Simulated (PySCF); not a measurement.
# SiNH3ClF (SMILES N[SiH](F)Cl): MP2/x2c-TZVPall (sfX2C)

What is the vertical ionisation energy of SiNH3ClF at MP2/x2c-TZVPall (sfX2C)? The job is set up through a Python script.

The calculation is run with PySCF 2.14.0.

### 1 The system as given

SiNH3ClF has 7 atoms, charge 0, and is taken as a singlet. SMILES: `N[SiH](F)Cl`. Geometry: relaxed at PBE0-D4/def2-TZVP. This is one conformer, not always the lowest.

Bond lengths: N1–Si2 1.685 Å, Si2–F3 1.593 Å, Si2–Cl4 2.039 Å, N1–H5 1.006 Å, N1–H6 1.006 Å, Si2–H7 1.471 Å. Angles: N1–Si2–F3 114.5°, N1–Si2–Cl4 107.9°, F3–Si2–Cl4 105.8°, N1–Si2–H7 110.7°, F3–Si2–H7 106.2°, Cl4–Si2–H7 111.6°, Si2–N1–H5 122.2°, Si2–N1–H6 121.7°, H5–N1–H6 112.7°.

### 2 The energy at MP2/x2c-TZVPall (sfX2C)

run.py

```python
# N[SiH](F)Cl
from pyscf import gto, scf, mp

mol = gto.M(
    atom='''
N     -1.355312    -1.388382    -0.585626
Si     0.947698     0.647987     0.246420
F      1.408035     0.869841     3.213857
Cl    -0.102612     4.167224    -0.920108
H     -3.195527    -0.912549    -0.539895
H     -1.084514    -3.270549    -0.554635
H      3.382232    -0.113762    -0.860014
''',
    unit='bohr',
    max_memory=1860,
    verbose=3,
    charge=0,
    basis='x2c-tzvpall',
)

hf = scf.RHF(mol)
hf = hf.x2c()
hf.conv_tol = 1e-10
hf.kernel()
if not hf.converged:
    hf = hf.newton().run(hf.mo_coeff, hf.mo_occ)

pt = mp.MP2(hf, frozen=12).run()
etot = pt.e_tot
print('E(%s) = %.9f' % ('MP2', etot))
```

The run is started by

```sh
$ OMP_NUM_THREADS=1 python run.py
```

What it wrote:

```text
converged SCF energy = -906.455157364308
E(RMP2) = -907.212144384543  E_corr = -0.756987020235091
E(SCS-RMP2) = -907.199566255911  E_corr = -0.7444088916028
E(MP2) = -907.212144385
```

It took 12 s on 1 thread of Arm Neoverse V1, shared host; peak memory 0.82 GiB.

### 3 The doublet cation, same level

run.py

```python
from pyscf import gto, scf, mp

system = gto.M(
    atom='''
N     -0.717200    -0.734700    -0.309900
Si     0.501500     0.342900     0.130400
F      0.745100     0.460300     1.700700
Cl    -0.054300     2.205200    -0.486900
H     -1.691000    -0.482900    -0.285700
H     -0.573900    -1.730700    -0.293500
H      1.789800    -0.060200    -0.455100
''',
    charge=1,
    verbose=4,
    spin=1,
    max_memory=1860,
    basis='x2c-tzvpall',
)

calc0 = scf.UHF(system)
calc0 = calc0.x2c()
calc0.conv_tol = 1e-10
calc0.kernel()
if not calc0.converged:
    calc0 = calc0.newton().run(calc0.mo_coeff, calc0.mo_occ)

pt = mp.MP2(calc0, frozen=12).run()
e_final = pt.e_tot
print(f'total energy: {e_final:.8f} hartree')
```

The run is started by

```sh
$ OMP_NUM_THREADS=1 python run.py
```

What it wrote:

```text
PySCF version 2.14.0

[INPUT] num. atoms = 7
[INPUT] num. electrons = 49
[INPUT] charge = 1
[INPUT] spin (= nelec alpha-beta = 2S) = 1
[INPUT] symmetry False subgroup None
[INPUT] Mole.unit = angstrom
[INPUT] Symbol           X                Y                Z      unit          X                Y                Z       unit  Magmom
[INPUT]  1 N     -0.717200000000  -0.734700000000  -0.309900000000 AA   -1.355311576538  -1.388381783718  -0.585626126003 Bohr   0.0
[INPUT]  2 Si     0.501500000000   0.342900000000   0.130400000000 AA    0.947697651469   0.647987088113   0.246420286643 Bohr   0.0
[INPUT]  3 F      0.745100000000   0.460300000000   1.700700000000 AA    1.408034935413   0.869840935137   3.213857220048 Bohr   0.0
[INPUT]  4 Cl    -0.054300000000   2.205200000000  -0.486900000000 AA   -0.102612128564   4.167224049891  -0.920107650051 Bohr   0.0
[INPUT]  5 H     -1.691000000000  -0.482900000000  -0.285700000000 AA   -3.195526876640  -0.912548745552  -0.539894753788 Bohr   0.0
[INPUT]  6 H     -0.573900000000  -1.730700000000  -0.293500000000 AA   -1.084513822888  -3.270549003785  -0.554634617560 Bohr   0.0
[INPUT]  7 H      1.789800000000  -0.060200000000  -0.455100000000 AA    3.382231817747  -0.113761512699  -0.860014359290 Bohr   0.0

[... 92 lines left out ...]
converged SCF energy = -906.103510356015  <S^2> = 0.75885979  2S+1 = 2.0088403
[... 1 line left out ...]
******** <class 'pyscf.mp.ump2.UMP2'> ********
nocc = (np.int64(13), np.int64(12)), nmo = (142, 142)
frozen orbitals 12
E(UMP2) = -906.807174849601  E_corr = -0.703664493586262
E(SCS-UMP2) = -906.797513819355  E_corr = -0.694003463340162
E_corr(same-spin) = -0.173531456496175
E_corr(oppo-spin) = -0.530133037090087
total energy: -906.80717485 hartree
```

Wall time 44 s (1 thread of Arm Neoverse V1, shared host); peak memory 1.2 GiB.

### 4 Outcome

At MP2/x2c-TZVPall (sfX2C), 12 core orbitals frozen:

| quantity | value |
| --- | --- |
| singlet SiNH3ClF: total energy | -907.21214 Eh |
| singlet SiNH3ClF: dipole moment (Hartree–Fock density) | 2.55 D |
| singlet SiNH3ClF: HOMO energy (Hartree–Fock orbitals) | -11.99 eV |
| singlet SiNH3ClF: LUMO energy (Hartree–Fock orbitals) | 3.35 eV |
| singlet SiNH3ClF: HOMO–LUMO gap (Hartree–Fock orbitals) | 15.34 eV |
| singlet SiNH3ClF: correlation energy (12 core orbitals frozen) | -757.0 mEh |
| doublet cation: total energy | -906.80717 Eh |
| doublet cation: HOMO energy (Hartree–Fock orbitals) (highest over α and β) | -17.79 eV |
| doublet cation: LUMO energy (Hartree–Fock orbitals) (lowest over α and β) | -7.59 eV |
| doublet cation: correlation energy (12 core orbitals frozen) | -703.7 mEh |
| doublet cation: ⟨S²⟩ of the reference determinant | 0.759 |
| vertical ionisation energy (to the doublet cation) | 11.020 eV |

What this shows: Removing an electron at fixed nuclei costs 11.02 eV (1063 kJ/mol). Mulliken charges (doublet cation) of the mean-field density run from -0.31 on F3 to +0.81 on Si2; they depend strongly on the basis.
